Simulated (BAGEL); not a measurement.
**One shape, several levels: doublet CH3FOSi−**

We compute a comparison of 5 runs (UHF/3-21G, ROHF/6-31G*, UHF/6-31G*, ROHF/6-311+G**, UHF/6-311+G**) of doublet CH3FOSi−. 

The calculation is run with BAGEL 1.2.2.

### 1 Starting point

The species is CH3FOSi− (7 atoms), typed as a doublet with charge -1. As SMILES of the parent species, `CO[Si]F`. The shape is that of a PBE0-D4/def2-TZVP optimisation. That shape belongs to the parent species and isn't relaxed for this state.

Bond lengths: C1–O2 1.415 Å, O2–Si3 1.628 Å, Si3–F4 1.622 Å, C1–H5 1.092 Å, C1–H6 1.092 Å, C1–H7 1.092 Å. Angles: C1–O2–Si3 132.8°, O2–Si3–F4 102.4°, O2–C1–H5 111.5°, O2–C1–H6 108.9°, O2–C1–H7 108.9°, H5–C1–H6 109.4°, H5–C1–H7 109.4°, H6–C1–H7 108.7°.

### 2 A single-point energy at UHF/3-21G (density fitting with qzvpp-jkfit) (run 1)

input.json reads:

```json
{ "bagel": [

{
  "title": "molecule",
  "basis": "3-21g",
  "df_basis": "qzvpp-jkfit",
  "angstrom": true,
  "geometry": [
    { "atom": "C", "xyz": [      -0.503600,       0.227100,       0.591000 ] },
    { "atom": "O", "xyz": [       0.658100,       0.670200,      -0.085400 ] },
    { "atom": "Si", "xyz": [       1.551000,       0.028500,      -1.285700 ] },
    { "atom": "F", "xyz": [       0.775300,      -1.362500,      -1.591300 ] },
    { "atom": "H", "xyz": [      -0.842000,      -0.740100,       0.213800 ] },
    { "atom": "H", "xyz": [      -0.282000,       0.142900,       1.656600 ] },
    { "atom": "H", "xyz": [      -1.295700,       0.965900,       0.455500 ] }
  ]
},

{
  "title": "uhf",
  "charge": -1,
  "nopen": 1
},

{
  "title": "print",
  "file": "orbitals.molden",
  "orbitals": true
}

]}
```

The run is started by

```
$ BAGEL_NUM_THREADS=1 BAGEL input.json > input.out
```

Standard output:

```text
* using 1 threads per process

  ===============================================================
  ===============================================================

  *** Geometry ***

  { "atom" : "C", "xyz" : [     -0.951666,      0.429157,      1.116828 ] },
  { "atom" : "O", "xyz" : [      1.243629,      1.266494,     -0.161383 ] },
  { "atom" : "Si", "xyz" : [      2.930965,      0.053857,     -2.429621 ] },
  { "atom" : "F", "xyz" : [      1.465105,     -2.574752,     -3.007121 ] },
  { "atom" : "H", "xyz" : [     -1.591149,     -1.398586,      0.404023 ] },
  { "atom" : "H", "xyz" : [     -0.532903,      0.270042,      3.130520 ] },
  { "atom" : "H", "xyz" : [     -2.448518,      1.825286,      0.860770 ] },

  Number of auxiliary basis functions:      411

  Since a DF basis is specified, we compute 2- and 3-index integrals:
    o Being stored without compression. Storage requirement is 0.007 GB

  Number of basis functions:       46
  Number of electrons      :       40

    * METHOD: MOLECULE                             0.12

  *** Open-shell HF ***

  === Nuclear Repulsion ===
   163.0595338348

      * DIIS with orbital gradients will be used.

  === UHF iteration (3-21g) ===
      0       -500.00858008          0.06102220           0.05
      1       -500.13035624          0.03444625           0.05
      2       -500.16085446          0.01957893           0.05
      3       -500.17444638          0.00108250           0.05
      4       -500.17459415          0.00054729           0.05
      5       -500.17462691          0.00010471           0.05
      6       -500.17463132          0.00003543           0.05
      7       -500.17463179          0.00001194           0.05
      8       -500.17463191          0.00000254           0.05
      9       -500.17463193          0.00000099           0.05
     10       -500.17463194          0.00000030           0.05
     11       -500.17463194          0.00000014           0.05
     12       -500.17463194          0.00000004           0.05
     13       -500.17463194          0.00000002           0.05
     14       -500.17463194          0.00000001           0.05
     15       -500.17463194          0.00000000           0.05
    * SCF iteration converged.

    * S^2 (UHF) is 0.7571

    * Permanent dipole moment:
           (    1.617995,     0.251630,    -1.195872) a.u.

    * METHOD: UHF                                  0.87

    * METHOD: PRINT                                0.01

  ===============================================================
```

Run time: 1.1 s. Hardware: 1 thread of Arm Neoverse V1, shared host; peak memory 0.081 GiB.

### 3 A single-point energy at ROHF/6-31G(d) (density fitting with qzvpp-jkfit, spherical functions) (run 2)

calc.json reads:

```json
{ "bagel" : [

{
  "title" : "molecule",
  "basis" : "6-31gs.json",
  "df_basis" : "qzvpp-jkfit",
  "angstrom" : true,
  "geometry" : [
    { "atom" : "C", "xyz" : [   -0.503600,    0.227100,    0.591000 ] },
    { "atom" : "O", "xyz" : [    0.658100,    0.670200,   -0.085400 ] },
    { "atom" : "Si", "xyz" : [    1.551000,    0.028500,   -1.285700 ] },
    { "atom" : "F", "xyz" : [    0.775300,   -1.362500,   -1.591300 ] },
    { "atom" : "H", "xyz" : [   -0.842000,   -0.740100,    0.213800 ] },
    { "atom" : "H", "xyz" : [   -0.282000,    0.142900,    1.656600 ] },
    { "atom" : "H", "xyz" : [   -1.295700,    0.965900,    0.455500 ] }
  ]
},
{
  "title" : "rohf",
  "charge" : -1,
  "nopen" : 1
},
{
  "title" : "print",
  "file" : "orbitals.molden",
  "orbitals" : true
}

]}
```

The basis set 6-31G* is read from a file made from the Basis Set Exchange's data (not shown).

The run is started by

```
$ BAGEL_NUM_THREADS=1 BAGEL calc.json > calc.out
```

Standard output:

```text
* using 1 threads per process

  ===============================================================
  ===============================================================

  *** Geometry ***

  { "atom" : "C", "xyz" : [     -0.951666,      0.429157,      1.116828 ] },
  { "atom" : "O", "xyz" : [      1.243629,      1.266494,     -0.161383 ] },
  { "atom" : "Si", "xyz" : [      2.930965,      0.053857,     -2.429621 ] },
  { "atom" : "F", "xyz" : [      1.465105,     -2.574752,     -3.007121 ] },
  { "atom" : "H", "xyz" : [     -1.591149,     -1.398586,      0.404023 ] },
  { "atom" : "H", "xyz" : [     -0.532903,      0.270042,      3.130520 ] },
  { "atom" : "H", "xyz" : [     -2.448518,      1.825286,      0.860770 ] },

  Number of auxiliary basis functions:      411

  Since a DF basis is specified, we compute 2- and 3-index integrals:
    o Being stored without compression. Storage requirement is 0.014 GB

  Number of basis functions:       66
  Number of electrons      :       40

    * METHOD: MOLECULE                             0.16

  *** Open-shell HF ***

  === Nuclear Repulsion ===
   163.0595338348

      * DIIS with orbital gradients will be used.

  === ROHF iteration (6-31gs.json) ===
      0       -502.58200292          0.05154663           0.07
      1       -502.74701900          0.03417640           0.07
      2       -502.80381245          0.02132805           0.07
      3       -502.84089186          0.00118903           0.07
      4       -502.84107200          0.00059289           0.07
      5       -502.84111103          0.00010481           0.07
      6       -502.84111382          0.00004019           0.07
      7       -502.84111429          0.00001555           0.07
      8       -502.84111437          0.00000285           0.07
      9       -502.84111441          0.00000094           0.08
     10       -502.84111442          0.00000047           0.07
     11       -502.84111442          0.00000014           0.07
     12       -502.84111443          0.00000006           0.08
     13       -502.84111443          0.00000002           0.07
     14       -502.84111443          0.00000001           0.08
     15       -502.84111443          0.00000001           0.08
    * SCF iteration converged.

    * S^2 (ROHF) is 0.7500

    * Permanent dipole moment:
           (    1.737276,     0.273247,    -1.281999) a.u.

    * METHOD: ROHF                                 1.30

    * METHOD: PRINT                                0.01

  ===============================================================
```

Wall time 1.6 s (1 thread of Arm Neoverse V1, shared host); peak memory 0.084 GiB.

Runs 3 to 4 aren't shown in full; the table further down has their settings and results.

### 4 The energy at UHF/6-311+G(d,p) (density fitting with qzvpp-jkfit) (run 5)

input.json reads:

```json
{ "bagel": [

{
  "title": "molecule",
  "basis": "6-311+gss.json",
  "df_basis": "qzvpp-jkfit",
  "angstrom": true,
  "geometry": [
    { "atom": "C", "xyz": [   -0.503600,    0.227100,    0.591000 ] },
    { "atom": "O", "xyz": [    0.658100,    0.670200,   -0.085400 ] },
    { "atom": "Si", "xyz": [    1.551000,    0.028500,   -1.285700 ] },
    { "atom": "F", "xyz": [    0.775300,   -1.362500,   -1.591300 ] },
    { "atom": "H", "xyz": [   -0.842000,   -0.740100,    0.213800 ] },
    { "atom": "H", "xyz": [   -0.282000,    0.142900,    1.656600 ] },
    { "atom": "H", "xyz": [   -1.295700,    0.965900,    0.455500 ] }
  ]
},
{
  "title": "uhf",
  "charge": -1,
  "nopen": 1
},
{
  "title": "print",
  "file": "orbitals.molden",
  "orbitals": true
}

]}
```

The basis set 6-311+G** is read from a file made from the Basis Set Exchange's data (not shown).

The run is started by

```
$ BAGEL_NUM_THREADS=1 BAGEL input.json > input.out
```

Standard output:

```text
* using 1 threads per process

  ===============================================================
  ===============================================================

  *** Geometry ***

  { "atom" : "C", "xyz" : [     -0.951666,      0.429157,      1.116828 ] },
  { "atom" : "O", "xyz" : [      1.243629,      1.266494,     -0.161383 ] },
  { "atom" : "Si", "xyz" : [      2.930965,      0.053857,     -2.429621 ] },
  { "atom" : "F", "xyz" : [      1.465105,     -2.574752,     -3.007121 ] },
  { "atom" : "H", "xyz" : [     -1.591149,     -1.398586,      0.404023 ] },
  { "atom" : "H", "xyz" : [     -0.532903,      0.270042,      3.130520 ] },
  { "atom" : "H", "xyz" : [     -2.448518,      1.825286,      0.860770 ] },

  Number of auxiliary basis functions:      411

  Since a DF basis is specified, we compute 2- and 3-index integrals:
    o Being stored without compression. Storage requirement is 0.043 GB

  Number of basis functions:      114
  Number of electrons      :       40

    * METHOD: MOLECULE                             0.20

  *** Open-shell HF ***

  === Nuclear Repulsion ===
   163.0595338348

      * DIIS with orbital gradients will be used.

  === UHF iteration (6-311+gss.json) ===
      0       -502.42744126          0.06482767           0.15
      1       -502.67898665          0.05329593           0.15
      2       -502.82358199          0.03668755           0.15
      3       -502.95464223          0.00214586           0.15
      4       -502.95582790          0.00100417           0.15
      5       -502.95607968          0.00030716           0.15
      6       -502.95613398          0.00011187           0.15
      7       -502.95615295          0.00005018           0.15
      8       -502.95616149          0.00002699           0.15
      9       -502.95616427          0.00001484           0.15
     10       -502.95616556          0.00000875           0.15
     11       -502.95616596          0.00000393           0.14
     12       -502.95616602          0.00000171           0.15
     13       -502.95616603          0.00000093           0.15
     14       -502.95616604          0.00000046           0.15
     15       -502.95616605          0.00000024           0.15
     16       -502.95616605          0.00000013           0.15
     17       -502.95616605          0.00000006           0.15
     18       -502.95616605          0.00000003           0.15
     19       -502.95616605          0.00000002           0.15
     20       -502.95616605          0.00000001           0.15
     21       -502.95616605          0.00000001           0.15
    * SCF iteration converged.

    * S^2 (UHF) is 0.7749

    * Permanent dipole moment:
           (    1.987545,     0.255699,    -1.506705) a.u.

    * METHOD: UHF                                  3.47

    * METHOD: PRINT                                0.03

  ===============================================================
```

Wall time 3.9 s (1 thread of Arm Neoverse V1, shared host); peak memory 0.13 GiB.

### 5 Overview of the runs

| run | level | energy (Eh) | ⟨S²⟩ | wall time |
| --- | --- | --- | --- | --- |
| 1 | UHF/3-21G (density fitting with qzvpp-jkfit) | -500.174632 | 0.757 | 1.1 s |
| 2 | ROHF/6-31G* (density fitting with qzvpp-jkfit, spherical functions) | -502.841114 | 0.750 | 1.6 s |
| 3 | UHF/6-31G* (density fitting with qzvpp-jkfit, spherical functions) | -502.844586 | 0.769 | 1.8 s |
| 4 | ROHF/6-311+G** (density fitting with qzvpp-jkfit) | -502.952930 | 0.750 | 3.9 s |
| 5 | UHF/6-311+G** (density fitting with qzvpp-jkfit) | -502.956166 | 0.775 | 3.9 s |

### 6 Outcome

| quantity | value |
| --- | --- |
| run 5: total energy | -502.95617 Eh |
| run 5: ⟨S²⟩ | 0.775 |

In words: All runs together took 12 s, the longest 3.9 s.
